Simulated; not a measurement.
# Zr2PdS3: a trial structure relaxed

Where does this trial cell of Zr2PdS3 go when cell and atoms are let free?

Computed with an electronic-structure code (DFT PBE, scalar-relativistic, plane waves, PAW, unless a step's input says otherwise).

1 further run of the same task is left out (it didn't finish). Runs told in other sessions of the task aren't counted.

## Step 1: The structure to begin with

The structure is hexagonal, space group P6/mmm (No. 191). The conventional cell has a = 4.815 Å, b = 4.815 Å, c = 6.734 Å, α = 90.00°, β = 90.00°, γ = 120.00°. Zr (site symmetry 6mm) has 1 Pd at 2.11 Å and 1 Zr at 2.51 Å and 6 S at 2.71 Å in its first shell of neighbours. Around Pd (site symmetry 6/mmm) lie 2 Zr at 2.11 Å. S (site symmetry mmm) has 4 S at 2.41 Å and 4 Zr at 2.71 Å in its first shell of neighbours.

Structure file:

```cif
data_structure
_symmetry_space_group_name_H-M 'P 1'
_symmetry_Int_Tables_number 1
_cell_length_a 4.8153
_cell_length_b 4.8153
_cell_length_c 6.7336
_cell_angle_alpha 90.000
_cell_angle_beta 90.000
_cell_angle_gamma 120.000
_cell_volume 135.21
loop_
_atom_site_label
_atom_site_type_symbol
_atom_site_fract_x
_atom_site_fract_y
_atom_site_fract_z
_atom_site_occupancy
Zr1 Zr 0.00000 0.00000 0.31384 1
Zr2 Zr 0.00000 0.00000 0.68616 1
Pd1 Pd 0.00000 0.00000 0.00000 1
S1 S 0.50000 0.00000 0.50000 1
S2 S 0.00000 0.50000 0.50000 1
S3 S 0.50000 0.50000 0.50000 1
```

The cell is invented: random cell by space group and Wyckoff sites (P6/mmm, No. 191). Lengths come from tabulated atomic sizes and are only a guess.

## Step 2: Probe: one point on a coarse mesh

File input.yaml:

```yaml
crystal:
  lattice:
    - [4.81526313, 0.0, 0.0]
    - [-2.40763156, 4.1701402, 0.0]
    - [0.0, 0.0, 6.73358181]
  atoms:
    - { symbol: Zr, position: [0.0, 0.0, 0.31384023] }
    - { symbol: Zr, position: [0.0, 0.0, 0.68615977] }
    - { symbol: Pd, position: [0.0, 0.0, 0.0] }
    - { symbol: S, position: [0.5, 0.0, 0.5] }
    - { symbol: S, position: [0.0, 0.5, 0.5] }
    - { symbol: S, position: [0.5, 0.5, 0.5] }
basis:
  ecutwfc: 420
kpoints:
  mp_grid: { grid: [6, 6, 4] }
hamiltonian:
  xc: pbe
scf:
  occupations: { method: gaussian, width: 0.1 }
  lower_state_search: "off"
output:
  forces: true
  stress: true
  eigenvalues: true
```

The run is started by

```sh
> dft run input.yaml --threads 1 --pin off --max-ram 2560MiB --backend cpu --events-out ev --progress --plain --runs-dir out
```

Standard output, shortened:

```text
Warning: RAYON_NUM_THREADS=1 ignored (pool sized by the plan → 1); use --threads N
[...]
Pseudopotentials: kind: paw
Pseudopotential: Zr, paw, valence charge 12, recommended cutoff 420 eV (normal), Zr.paw
Pseudopotential: Pd, paw, valence charge 18, recommended cutoff 420 eV (normal), Pd.paw
Pseudopotential: S, paw, valence charge 6, recommended cutoff 420 eV (normal), S.paw
Functional definition: PBE
[...]
Crystal: 6 atoms, lattice volume = 135.212 Å³
Basis set: ecut = 420 eV, 2579 PW (Γ), exchange–correlation on 72×72×96 points (8 copies of the dense FFT grid, shifted against one another)
Bands: 36, of which v1, the nominal top of the filled ones, is band 30 counted from 1 (29 counted from 0)
Symmetry: 24 space group operations
[...]
SCF converged after 8 iterations
Free energy (F): -18041.978364 eV
[...]
E sigma→0 (E₀):  -18041.969909 eV
Entropy (-TS):   -0.016910 eV (-2.818 meV/atom)
Fermi energy:    10.025441 eV
[...]
--- Forces (eV/Å), atoms counted from 1 ---
  atom   1  Zr     0.00000000    -0.00000000     4.92282393
  atom   2  Zr     0.00000000    -0.00000000    -4.92282393
  atom   3  Pd     0.00000000     0.00000000     0.00000000
  atom   4  S      0.00000000     0.00000000     0.00000000
  atom   5  S      0.00000000     0.00000000     0.00000000
  atom   6  S      0.00000000     0.00000000     0.00000000
[...]
--- Stress (GPa, compression-positive) ---
       13.494272       0.000000       0.000000
        0.000000      13.494272       0.000000
        0.000000       0.000000      40.411877
  P = ⅓ Tr σ = 22.4668 GPa (224.668 kbar)
--- Band table (eV; the first three rows and the last of 21) ---
[...]
```

Run time: 7.8 s. Hardware: 1 thread of Arm Neoverse V1, shared host; peak memory 0.42 GiB.

Read-out: pressure 22.5 GPa, largest force 4.92 eV/Å, gap on this mesh none (metal). A cheap, loose relaxation comes first.

## Step 3: Spin check on a coarse mesh

Edit input.yaml of step 2 so:

```diff
@@ -8,3 +8,3 @@
     - { symbol: Zr, position: [0.0, 0.0, 0.68615977] }
-    - { symbol: Pd, position: [0.0, 0.0, 0.0] }
+    - { symbol: Pd, position: [0.0, 0.0, 0.0], spin: 1.0 }
     - { symbol: S, position: [0.5, 0.0, 0.5] }
@@ -25 +25,4 @@
   eigenvalues: true
+  populations: true
+magnetization:
+  spin_polarized: true
```

The run is started by

```sh
> dft run input.yaml --threads 1 --pin off --max-ram 2560MiB --backend cpu --events-out ev --progress --plain --runs-dir out
```

Standard output, shortened:

```text
[...]
SCF converged after 15 iterations
Magnetization: -0.0000 μB (30.0000 up, 30.0000 down)
Absolute magnetization: 0.0000 μB (∫|ρ↑−ρ↓|, with the PAW one-centre terms)
Spin contamination: 0.0000 ħ² per cell (⟨S²⟩ above its minimum at these occupations)
[...]
        0.000000       0.000000      40.412091
  P = ⅓ Tr σ = 22.4669 GPa (224.669 kbar)
--- Band table (eV; the first three rows and the last of 42) ---
[...]
--- Löwdin populations: 6 sites ---
  site symbol       q [e]    m [muB]
     0     Zr     12.0283    -0.0000
     1     Zr     12.0283    -0.0000
     2     Pd     16.9699     0.0000
     3      S      6.0774    -0.0000
     4      S      6.0774    -0.0000
     5      S      6.0774    -0.0000
  spilling = 0.012354 (of n_electrons = 60.000000)
```

It took 25 s on 1 thread of Arm Neoverse V1, shared host; peak memory 0.5 GiB.

Site by site:

```
atom  Löwdin electrons
 Zr1             12.03
 Zr2             12.03
 Pd3             16.97
  S4              6.08
  S5              6.08
  S6              6.08
```

The Löwdin counts miss 0.74 of the 60 electrons, which the atomic orbitals do not span, so they are no charges.

The same cell is solved with trial moments on Pd. The largest site moment that stays is 0.00 μB and the cell's total 0.00 μB. The workflow keeps spin only above 0.25 μB on a site, so the next run goes without spin.

(Part 1 of 3 ends here.)
